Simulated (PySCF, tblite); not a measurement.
# C₆H₁₀GeOS: geometry, infrared bands and NMR shifts

Aim: predict the infrared bands and NMR shifts of C₆H₁₀GeOS (`C=C[C@@H]1[GeH2][CH2]SCC1=O`).

The runs use tblite 0.8.0 and PySCF 2.14.0, with density-fitted response routines of our own; the level of theory stands in each step. All values are computed, except where a source is named. Atoms count from 0, in the outputs and in this text.

**1. Starting geometry**

19 atoms, charge 0, multiplicity 1; geometry from: force field or distance geometry start.

Bonds of the start (Å): C0–C1 1.32, C1–C2 1.50, C2–Ge3 1.93, Ge3–C4 1.95, C4–S5 1.81, S5–C6 1.80, C6–C7 1.51, C7–O8 1.22, C7–C2 1.49, C0–H9 1.07, C0–H10 1.10, C1–H11 1.10, C2–H12 1.10, Ge3–H13 1.57, Ge3–H14 1.54, C4–H15 1.12, C4–H16 1.11, C6–H17 1.10, C6–H18 1.10.

**2. Relaxing the molecule with GFN2-xTB**

What the job is given:

```
{"job": {"kind": "relax", "xc": "GFN2-xTB", "basis": "xTB"}, "charge": 0, "multiplicity": 1}
C     -2.938300     0.452300    -0.358200
C     -1.927800    -0.041200     0.339700
C     -0.531600     0.208400    -0.143800
Ge     0.337300    -1.516800    -0.195800
C      2.246700    -1.170400    -0.384600
S      2.696500     0.240200     0.651700
C      1.492500     1.574900     0.519200
C      0.158100     1.001500     0.919300
O     -0.312400     1.169000     2.030900
H     -2.740100     1.020700    -1.247900
H     -3.954700     0.258900     0.013000
H     -2.144400    -0.616600     1.248100
H     -0.529200     0.710800    -1.122400
H      0.022100    -2.229400     1.167000
H     -0.215400    -2.323200    -1.381100
H      2.793400    -2.090900    -0.057900
H      2.418200    -0.974200    -1.467300
H      1.713600     2.334000     1.289600
H      1.405600     2.001400    -0.487200
```

Command:

```console
OMP_NUM_THREADS=1 python probes_run.py task.json out
```

The driver reads the jobs from task.json and runs them one after another.

The log of the run:

```text
step      E/eV     max force
  0    -737.47653    1.658
  1    -737.64257    1.015
  2    -737.73771    1.161
  3    -737.78306    0.538
  4    -737.83301    0.626
  5    -737.87707    0.671
  6    -737.90217    0.479
  7    -737.92124    0.410
  8    -737.93378    0.390
  9    -737.94616    0.310
 10    -737.96108    0.290
 11    -737.97068    0.203
 12    -737.97904    0.234
 13    -737.98590    0.215
 14    -737.99349    0.304
 15    -738.00109    0.303
 16    -738.00723    0.211
 17    -738.01133    0.147
 18    -738.01479    0.153
 19    -738.01867    0.210
 20    -738.02291    0.224
 21    -738.02696    0.171
 22    -738.03048    0.148
 23    -738.03357    0.152
 24    -738.03642    0.185
 25    -738.03892    0.159
 26    -738.04084    0.092
 27    -738.04224    0.076
 28    -738.04327    0.078
 29    -738.04408    0.076
 30    -738.04481    0.066
 31    -738.04556    0.074
 32    -738.04628    0.063
 33    -738.04685    0.056
 34    -738.04730    0.050
 35    -738.04773    0.073
 36    -738.04814    0.066
 37    -738.04847    0.030
 38    -738.04868    0.032
 39    -738.04887    0.047
 40    -738.04912    0.068
 41    -738.04945    0.069
 42    -738.04984    0.045
 43    -738.05026    0.048
 44    -738.05075    0.056
 45    -738.05141    0.091
 46    -738.05235    0.104
 47    -738.05347    0.076
 48    -738.05454    0.099
 49    -738.05557    0.097
 50    -738.05677    0.096
 51    -738.05795    0.101
 52    -738.05886    0.069
 53    -738.05948    0.057
 54    -738.05993    0.060
 55    -738.06033    0.061
 56    -738.06069    0.047
 57    -738.06105    0.042
 58    -738.06127    0.048
 59    -738.06182    0.055
 60    -738.06230    0.050
 61    -738.06279    0.048
 62    -738.06321    0.049
 63    -738.06367    0.063
 64    -738.06413    0.114
 65    -738.06479    0.067
 66    -738.06555    0.035
 67    -738.06607    0.049
 68    -738.06637    0.048
 69    -738.06677    0.033
 70    -738.06702    0.032
 71    -738.06724    0.042
 72    -738.06739    0.038
 73    -738.06749    0.022
 74    -738.06756    0.016
 75    -738.06760    0.017
 76    -738.06766    0.024
 77    -738.06773    0.024
 78    -738.06783    0.023
 79    -738.06793    0.020
 80    -738.06800    0.017
 81    -738.06805    0.020
 82    -738.06810    0.018
 83    -738.06815    0.015
 84    -738.06820    0.014
 85    -738.06824    0.013
 86    -738.06825    0.009
```

Hardware: 1 thread of Arm Neoverse N1, shared host.

Step by step: (not every step is listed)

```
step  energy from step 0 (eV)  largest force (eV/Å)
   0                   0.0000                1.6583
   1                  -0.1660                1.0149
   2                  -0.2612                1.1606
   3                  -0.3065                0.5383
   4                  -0.3565                0.6257
   5                  -0.4005                0.6714
   6                  -0.4256                0.4793
   7                  -0.4447                0.4104
   8                  -0.4572                0.3904
  15                  -0.5246                0.3030
  22                  -0.5539                0.1478
  29                  -0.5675                0.0759
  36                  -0.5716                0.0658
  43                  -0.5737                0.0480
  50                  -0.5802                0.0959
  57                  -0.5845                0.0424
  64                  -0.5876                0.1144
  71                  -0.5907                0.0419
  78                  -0.5913                0.0233
  81                  -0.5915                0.0201
  82                  -0.5916                0.0180
  83                  -0.5916                0.0149
  84                  -0.5917                0.0139
  85                  -0.5917                0.0130
  86                  -0.5917                0.0092
```

Close pairs (by a distance rule), those that changed most:

```
   bond  before (Å)  after (Å)  change (Å)
 C2–Ge3       1.932      2.017      +0.085
Ge3–H13       1.570      1.499      -0.071
 Ge3–C4       1.950      1.988      +0.039
 C4–H15       1.119      1.088      -0.031
  S5–C6       1.802      1.827      +0.025
 C0–H10       1.099      1.076      -0.023
Ge3–H14       1.536      1.513      -0.023
 C4–H16       1.114      1.091      -0.023
```

The next job starts from the end point, and lists it.

**3. Harmonic vibrations with GFN2-xTB**

What the job is given:

```
{"job": {"kind": "ir", "xc": "GFN2-xTB", "basis": "xTB"}, "charge": 0, "multiplicity": 1}
C     -3.030706     0.280318    -0.534093
C     -2.050402     0.164370     0.343751
C     -0.611492     0.295837    -0.002046
Ge     0.278794    -1.510440    -0.117806
C      2.176957    -1.052697    -0.492861
S      2.777061     0.101277     0.780154
C      1.558198     1.449600     0.593390
C      0.213061     0.944296     1.062898
O     -0.104691     0.971643     2.227241
H     -2.837974     0.480316    -1.576558
H     -4.063558     0.185932    -0.248252
H     -2.250056    -0.026758     1.389329
H     -0.476301     0.788211    -0.968315
H      0.156819    -2.245097     1.182837
H     -0.373229    -2.319604    -1.218104
H      2.829440    -1.920338    -0.420584
H      2.317593    -0.595923    -1.473647
H      1.918614     2.239562     1.250853
H      1.562069     1.778746    -0.445765
```

The log of the run:

```text
mode    cm-1     km/mol
  1      50.3      0.89
  2      63.2      0.65
  3      93.7      1.45
  4     145.9      5.12
  5     163.8      1.89
  6     187.9      1.36
  7     207.2      1.32
  8     253.7      5.35
  9     357.3      3.21
 10     402.6     31.98
 11     417.4      7.53
 12     484.1     18.30
 13     520.3      1.65
 14     565.3     19.06
 15     596.1      9.67
 16     607.0    107.45
 17     643.0     42.02
 18     693.5     19.23
 19     712.1     46.55
 20     734.2     73.62
 21     763.3     10.89
 22     799.1    186.79
 23     861.5     18.61
 24     883.2     10.13
 25     906.7      5.83
 26     968.7      7.06
 27    1007.3      6.70
 28    1014.0     22.57
 29    1038.8     61.68
 30    1055.0     60.99
 31    1120.5      2.70
 32    1136.3      3.86
 33    1158.8     84.81
 34    1182.7     31.33
 35    1234.4     27.00
 36    1296.0     31.53
 37    1403.0      1.12
 38    1413.4      8.83
 39    1416.4      2.43
 40    1702.0     20.71
 41    1730.3    322.49
 42    1900.7    371.98
 43    2038.9    324.64
 44    2925.7     21.16
 45    2939.4     15.21
 46    2970.5     16.84
 47    2998.7      3.13
 48    3016.8      2.71
 49    3067.5      6.60
 50    3089.4     29.95
 51    3131.8     34.76
```

Which atoms move in the most intense modes:

```
cm⁻¹  km/mol                                 atoms
 607   107.5                     H14 47 %, C4 29 %
 734    73.6           C4 35 %, H16 19 %, H15 17 %
 799   186.8                    H13 50 %, H14 44 %
1039    61.7                     H12 67 %, C2 15 %
1159    84.8  H17 19 %, C1 17 %, H12 17 %, C2 16 %
1730   322.5                      C7 61 %, O8 37 %
1901   372.0                              H14 91 %
2039   324.6                              H13 91 %
```

**4. Nuclear shieldings: PBE0/pcSseg-1**

The job, as its differences from that of step 3:

```diff
@@ -1,2 +1,2 @@
-{"job": {"kind": "ir", "xc": "GFN2-xTB", "basis": "xTB"}, "charge": 0, "multiplicity": 1}
+{"job": {"kind": "nmr", "xc": "PBE0", "basis": "pcSseg-1"}, "charge": 0, "multiplicity": 1}
 C     -3.030706     0.280318    -0.534093
```

Method: GIAO PBE0/pcSseg-1 NMR shielding, non-relativistic, gas phase.

The log of the run:

```text
coarse grid: 74712 points
cycle   1  E = -2783.8238497562  dE =  6.174e-01  |g| = 1.184e+00  |ddm| = 4.212e+00
cycle   2  E = -2783.3217218721  dE =  5.021e-01  |g| = 1.958e+00  |ddm| = 3.172e+00
cycle   3  E = -2783.9776109621  dE = -6.559e-01  |g| = 4.278e-01  |ddm| = 2.704e+00
cycle   4  E = -2784.0097980324  dE = -3.219e-02  |g| = 9.334e-02  |ddm| = 3.973e-01
cycle   5  E = -2784.0109575550  dE = -1.160e-03  |g| = 1.785e-02  |ddm| = 8.240e-02
cycle   6  E = -2784.0110110681  dE = -5.351e-05  |g| = 8.223e-03  |ddm| = 2.456e-02
cycle   7  E = -2784.0110264475  dE = -1.538e-05  |g| = 2.606e-03  |ddm| = 8.513e-03
cycle   8  E = -2784.0110279865  dE = -1.539e-06  |g| = 7.681e-04  |ddm| = 3.193e-03
final grid: 156960 points
cycle   9  E = -2784.0110872049  dE =  8.154e-08  |g| = 1.352e-03  |ddm| = 3.908e-03
cycle  10  E = -2784.0110861418  dE =  1.063e-06  |g| = 2.677e-03  |ddm| = 3.473e-03
cycle  11  E = -2784.0110875837  dE = -1.442e-06  |g| = 2.077e-04  |ddm| = 2.346e-03
cycle  12  E = -2784.0110875936  dE = -9.877e-09  |g| = 3.430e-05  |ddm| = 2.163e-04
cycle  13  E = -2784.0110875938  dE = -2.406e-10  |g| = 1.138e-05  |ddm| = 3.803e-05
converged SCF energy = -2784.0110875938

GIAO shielding tensors (ppm)
atom      isotropic    diamagn.    paramagn.     s11        s22        s33       span
  0 C       67.709     253.177    -185.468    -41.233     83.788    160.573    201.806
  1 C       45.537     252.791    -207.254    -74.530     48.754    162.388    236.918
  2 C      126.875     253.217    -126.342     95.571    121.502    163.554     67.983
  3 Ge    1373.701    2755.757   -1382.056   1221.944   1381.364   1517.794    295.850
  4 C      165.265     252.631     -87.366    152.466    164.113    179.216     26.751
  5 S      448.689    1053.790    -605.101    288.269    392.316    665.483    377.214
  6 C      140.295     252.155    -111.860    126.529    139.204    155.150     28.621
  7 C      -19.280     248.509    -267.790   -113.909    -46.071    102.138    216.047
  8 O     -279.106     399.147    -678.252   -830.366   -366.664    359.713   1190.079
  9 H       26.477      31.676      -5.199     22.923     25.123     31.385      8.462
 10 H       26.444      27.851      -1.407     23.760     24.944     30.628      6.868
 11 H       24.851      31.192      -6.341     22.038     24.175     28.340      6.301
 12 H       28.102      34.395      -6.293     23.162     29.189     31.956      8.794
 13 H       27.387      29.698      -2.311     21.748     22.589     37.825     16.076
 14 H       26.830      29.813      -2.983     20.181     21.843     38.466     18.285
 15 H       29.870      29.219       0.651     24.472     27.123     38.016     13.544
 16 H       29.248      30.353      -1.105     23.611     27.866     36.266     12.655
 17 H       28.841      29.583      -0.742     24.679     26.177     35.667     10.989
 18 H       28.687      30.789      -2.103     25.007     27.836     33.216      8.209
```

Run time: 1.7 min. Hardware: 1 thread of Arm Neoverse N1, shared host; peak memory 1 GiB.

The references, computed at this level on geometries of the same kind, shield at (ppm): 1H TMS 31.72, 13C TMS 186.9, 17O H2O 336.1, 33S CS2 504, 73Ge GeMe4 1331. Their shielding less the atom's gives the shift. The references are single molecules in the gas phase, so shifts against H2O, NH3, PH3, H3PO4 or CFCl3 are not on the usual liquid scales and can be off by tens of ppm.

```
atoms                                                  environment  σ (ppm)  δ (ppm)
   C7                                       ketone carbonyl carbon    -19.3    206.2
   C1                                                    alkene CH     45.5    141.4
   C0                                         terminal =CH2 carbon     67.7    119.2
   C2                         sp3 CH bonded to Ge, α to a carbonyl    126.9     60.0
   C6                         sp3 CH2 bonded to S, α to a carbonyl    140.3     46.6
   C4                                   sp3 CH2 bonded to Ge and S    165.3     21.7
  H11                                     hydrogen on an alkene CH    24.85     6.87
  H10                           hydrogen on a terminal =CH2 carbon    26.44     5.27
   H9                           hydrogen on a terminal =CH2 carbon    26.48     5.24
  H14  hydrogen on a germanium bonded to 2 C, in a 6-membered ring    26.83     4.89
  H13  hydrogen on a germanium bonded to 2 C, in a 6-membered ring    27.39     4.33
  H12          hydrogen on an sp3 CH bonded to Ge, α to a carbonyl    28.10     3.61
  H18          hydrogen on an sp3 CH2 bonded to S, α to a carbonyl    28.69     3.03
  H17          hydrogen on an sp3 CH2 bonded to S, α to a carbonyl    28.84     2.88
  H16                    hydrogen on an sp3 CH2 bonded to Ge and S    29.25     2.47
  H15                    hydrogen on an sp3 CH2 bonded to Ge and S    29.87     1.85
  Ge3           germanium bonded to 2 C, 2 H, in a 6-membered ring     1374      -43
   S5                                               sulfide sulfur      449       55
   O8                                                ketone oxygen   -279.1    615.2
```

The run also stored atomic charges by several schemes (e):

```
atoms  Mulliken    IAO  Hirshfeld  ESP fit
   C0     -0.13  -0.33      -0.11    -0.46
   C1     -0.12  -0.13      -0.05    -0.13
   C2     -0.54  -0.38      -0.11    -0.17
  Ge3      0.47   0.65       0.35     0.40
   C4     -0.56  -0.60      -0.16    -0.59
   S5      0.02   0.12       0.01    -0.07
   C6     -0.29  -0.40      -0.09    -0.55
   C7      0.28   0.37       0.14     0.55
   O8     -0.35  -0.43      -0.24    -0.47
```

Mayer bond orders: C0–C1 1.97, C1–C2 1.00, C2–Ge3 0.81, Ge3–C4 0.89, C4–S5 0.97, S5–C6 1.00, C6–C7 0.95, C7–O8 2.00, C7–C2 0.91.

Ring of atoms C2, Ge3, C4, S5, C6, C7: NICS(0) -3.9, NICS(1) -2.2, NICS(1)zz 3.9 ppm (means of both faces).

**5. Summary of results**

| quantity | value |
| --- | --- |
| strongest single infrared mode (GFN2-xTB) | 1901 cm⁻¹, 372 km/mol |
| zero-point energy (GFN2-xTB) | 85.9 kcal/mol |
| 13C shifts against TMS (PBE0/pcSseg-1) | 206.2, 141.4, 119.2, 60.0, 46.6, 21.7 ppm |
| 1H shifts against TMS (PBE0/pcSseg-1) | 6.87, 5.27, 5.24, 4.89, 4.33, 3.61, 3.03, 2.88, 2.47, 1.85 ppm |
| 73Ge shifts against GeMe4 (PBE0/pcSseg-1) | -43 ppm |
| 33S shifts against CS2 (PBE0/pcSseg-1) | 55 ppm |
| 17O shifts against H2O (PBE0/pcSseg-1) | 615.2 ppm |

**Reading.** The optimisation took 86 steps and gained 0.592 eV; among the close pairs (by a distance rule), C2–Ge3 changed most, from 1.932 to 2.017 Å. All 51 modes are real, so the xTB geometry is a minimum. The strongest single mode, at 1901 cm⁻¹, moves mainly H14. GFN2-xTB is a fitted tight-binding method: band positions and strengths are rough. Its intensities can rank the bands wrongly. The most deshielded carbon is C7 (ketone carbonyl carbon), at 206.2 ppm: the double bond to the heteroatom, with no lone-pair donor beside it, deshields it most. H11 (hydrogen on an alkene CH) lies farthest downfield among hydrogen, at 6.87 ppm; olefinic region. At PBE0/pcSseg-1: Shielding is most anisotropic at O8 (span 1190 ppm, paramagnetic term -678 ppm). Spin-orbit coupling is left out, which matters for shieldings and couplings at and beside the heavy atoms.
